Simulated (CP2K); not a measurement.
# PM6 run of GeH2 (SMILES [GeH2])

What is the vertical ionisation energy of GeH2 at PM6? 

Program for the calculation: CP2K 2026.2.

## (1) The molecule

GeH2 has 3 atoms, charge 0, and is taken as a singlet. SMILES: `[GeH2]`. The shape is that of a PBE0-D4/def2-TZVP optimisation.

Bond lengths: Ge1–H2 1.595 Å, Ge1–H3 1.594 Å. Angles: H2–Ge1–H3 90.6°.

## (2) The energy at PM6

File calc.inp:

```
&GLOBAL
   PROJECT_NAME calc
   RUN_TYPE ENERGY
   PRINT_LEVEL MEDIUM
&END GLOBAL

&FORCE_EVAL
   METHOD QS
   &DFT
      CHARGE 0
      MULTIPLICITY 1
      &QS
         METHOD PM6
         EPS_DEFAULT 1.0E-10
         &SE
            &COULOMB
               CUTOFF [angstrom] 50
               RC_RANGE [angstrom] 0
            &END COULOMB
            &EXCHANGE
               CUTOFF [angstrom] 50
               RC_RANGE [angstrom] 0
            &END EXCHANGE
         &END SE
      &END QS
      &POISSON
         PERIODIC NONE
         POISSON_SOLVER ANALYTIC
      &END POISSON
      &SCF
         SCF_GUESS ATOMIC
         EPS_SCF 1.0E-07
         MAX_SCF 150
         ADDED_MOS 2
         &DIAGONALIZATION
            ALGORITHM STANDARD
         &END DIAGONALIZATION
         &MIXING
            METHOD DIRECT_P_MIXING
            ALPHA 0.4
         &END MIXING
      &END SCF
      &PRINT
         &MOMENTS
            PERIODIC F
            REFERENCE COM
            MAX_MOMENT 1
         &END MOMENTS
         &MO ON
            ENERGIES T
            OCCUPATION_NUMBERS T
            NDIGITS 6
            &EACH
               QS_SCF 0
            &END EACH
            ADD_LAST NUMERIC
         &END MO
         &HIRSHFELD OFF
         &END HIRSHFELD
      &END PRINT
   &END DFT
   &SUBSYS
      &CELL
         ABC [angstrom] 13.4 13.9 12.8
         PERIODIC NONE
      &END CELL
      &COORD
         UNIT bohr
         Ge    -1.0773329     0.7655281    -0.4983208
         H      1.4796556     1.4052003     0.9618706
         H     -0.4023227    -2.1707284    -0.4635498
      &END COORD
      &TOPOLOGY
         &CENTER_COORDINATES
         &END CENTER_COORDINATES
      &END TOPOLOGY
   &END SUBSYS
&END FORCE_EVAL
```

Command:

```
$ OMP_NUM_THREADS=1 cp2k.psmp -i calc.inp -o calc.out
```

What it wrote:

```text
CP2K| version string:                                       CP2K version 2026.2
[...]
 GLOBAL| Method name                                                        CP2K
[...]
 GLOBAL| Run type                                                         ENERGY
[...]
                             - Atoms:                                          3
[...]
                             - Spherical basis functions:                      6
[...]
 Number of electrons:                                                          6
[...]
     1 P_Mix/Diag. 0.40E+00    0.0     0.88563775        -2.7734515715 -2.77E+00
[...]
    13 DIIS/Diag.  0.62E-09    0.0     0.00000006        -3.8363560818 -1.13E-12
  *** SCF run converged in    13 steps ***
  Core-core repulsion energy [eV]:                             64.71587031179781
  Core Hamiltonian energy [eV]:                              -150.05187241804495
  Two-electron integral energy [eV]:                          -38.11311169338116
  Electronic energy [eV]:                                    -169.10842826473552
  Total energy [eV]:                                         -104.39255795293772
  Atomic reference energy [eV]:                               107.56631478207296
  Heat of formation [kcal/mol]:                                73.18857696380672
[...]
 SE_DIPOLE| Moment [Debye]         -1.76525419       1.25455989      -0.81649530
 SE_DIPOLE| Derivative [a.u.]       0.00000000       0.00000000       0.00000000
 ENERGY| Total FORCE_EVAL ( QS ) energy [hartree]             -3.836356081823653
[...]
```

Wall time 0.91 s (1 thread of Intel Xeon at 2.60GHz (Ice Lake), shared host); peak memory 0.19 GiB.

## (3) The doublet cation

File mol.inp:

```
&GLOBAL
   PROJECT mol
   RUN_TYPE ENERGY
   PRINT_LEVEL MEDIUM
&END GLOBAL

&FORCE_EVAL
   METHOD QS
   &DFT
      CHARGE 1
      MULTIPLICITY 2
      SPIN_POLARIZED T
      &QS
         METHOD PM6
         EPS_DEFAULT 1.0E-10
         &SE
            &COULOMB
               CUTOFF [angstrom] 50
               RC_RANGE [angstrom] 0
            &END COULOMB
            &EXCHANGE
               CUTOFF [angstrom] 50
               RC_RANGE [angstrom] 0
            &END EXCHANGE
         &END SE
      &END QS
      &POISSON
         PERIODIC NONE
         POISSON_SOLVER ANALYTIC
      &END POISSON
      &SCF
         SCF_GUESS ATOMIC
         EPS_SCF 1.0E-07
         MAX_SCF 150
         ADDED_MOS 2
         &DIAGONALIZATION
            ALGORITHM STANDARD
         &END DIAGONALIZATION
         &MIXING
            METHOD DIRECT_P_MIXING
            ALPHA 0.4
         &END MIXING
      &END SCF
      &PRINT
         &MOMENTS
            PERIODIC F
            REFERENCE COM
            MAX_MOMENT 1
         &END MOMENTS
         &MO ON
            ENERGIES T
            OCCUPATION_NUMBERS T
            NDIGITS 6
            &EACH
               QS_SCF 0
            &END EACH
            ADD_LAST NUMERIC
         &END MO
         &HIRSHFELD OFF
         &END HIRSHFELD
      &END PRINT
   &END DFT
   &SUBSYS
      &CELL
         ABC 13.4 13.9 12.8
         PERIODIC NONE
      &END CELL
      &COORD
         UNIT bohr
         Ge    -1.0773329     0.7655281    -0.4983208
         H      1.4796556     1.4052003     0.9618706
         H     -0.4023227    -2.1707284    -0.4635498
      &END COORD
      &TOPOLOGY
         &CENTER_COORDINATES
         &END CENTER_COORDINATES
      &END TOPOLOGY
   &END SUBSYS
&END FORCE_EVAL
```

Command:

```
$ OMP_NUM_THREADS=1 cp2k.psmp mol.inp > mol.out
```

What it wrote:

```text
CP2K| version string:                                       CP2K version 2026.2
[...]
 GLOBAL| Method name                                                        CP2K
[...]
 GLOBAL| Run type                                                         ENERGY
[...]
                             - Atoms:                                          3
[...]
                             - Spherical basis functions:                      6
[...]
 Number of electrons:                                                          3
[...]
     1 P_Mix/Diag. 0.40E+00    0.0     0.45679786        -2.4561692402 -2.46E+00
[...]
    15 DIIS/Diag.  0.13E-06    0.0     0.00000009        -3.5303139608 -1.62E-13
  *** SCF run converged in    15 steps ***
  Core-core repulsion energy [eV]:                             64.71587031179781
  Core Hamiltonian energy [eV]:                              -124.01231096030065
  Two-electron integral energy [eV]:                          -73.53657534590283
  Electronic energy [eV]:                                    -160.78059863325205
  Total energy [eV]:                                          -96.06472832145427
  Atomic reference energy [eV]:                               107.56631478207296
  Heat of formation [kcal/mol]:                               265.23290573217315
[...]
 SE_DIPOLE| Moment [Debye]         -0.29825724       0.21198115      -0.13795378
 SE_DIPOLE| Derivative [a.u.]       0.00000000       0.00000000       0.00000000
 ENERGY| Total FORCE_EVAL ( QS ) energy [hartree]             -3.530313960798744
[...]
```

It took 0.99 s on 1 thread of Intel Xeon at 2.60GHz (Ice Lake), shared host; peak memory 0.19 GiB.

## (4) Results

Level: PM6.

| quantity | value |
| --- | --- |
| singlet GeH2: total energy | -3.83636 Eh |
| singlet GeH2: dipole moment | 2.31 D |
| singlet GeH2: HOMO energy | -8.37 eV |
| singlet GeH2: LUMO energy | -1.97 eV |
| singlet GeH2: HOMO–LUMO gap | 6.40 eV |
| singlet GeH2: heat of formation | 73.2 kcal/mol |
| doublet cation: total energy | -3.53031 Eh |
| doublet cation: HOMO energy (highest over α and β) | -14.90 eV |
| doublet cation: LUMO energy (lowest over α and β) | -8.28 eV |
| doublet cation: heat of formation | 265.2 kcal/mol |
| vertical ionisation energy (to the doublet cation) | 8.328 eV |

What this shows: Removing an electron at fixed nuclei costs 8.33 eV (804 kJ/mol).
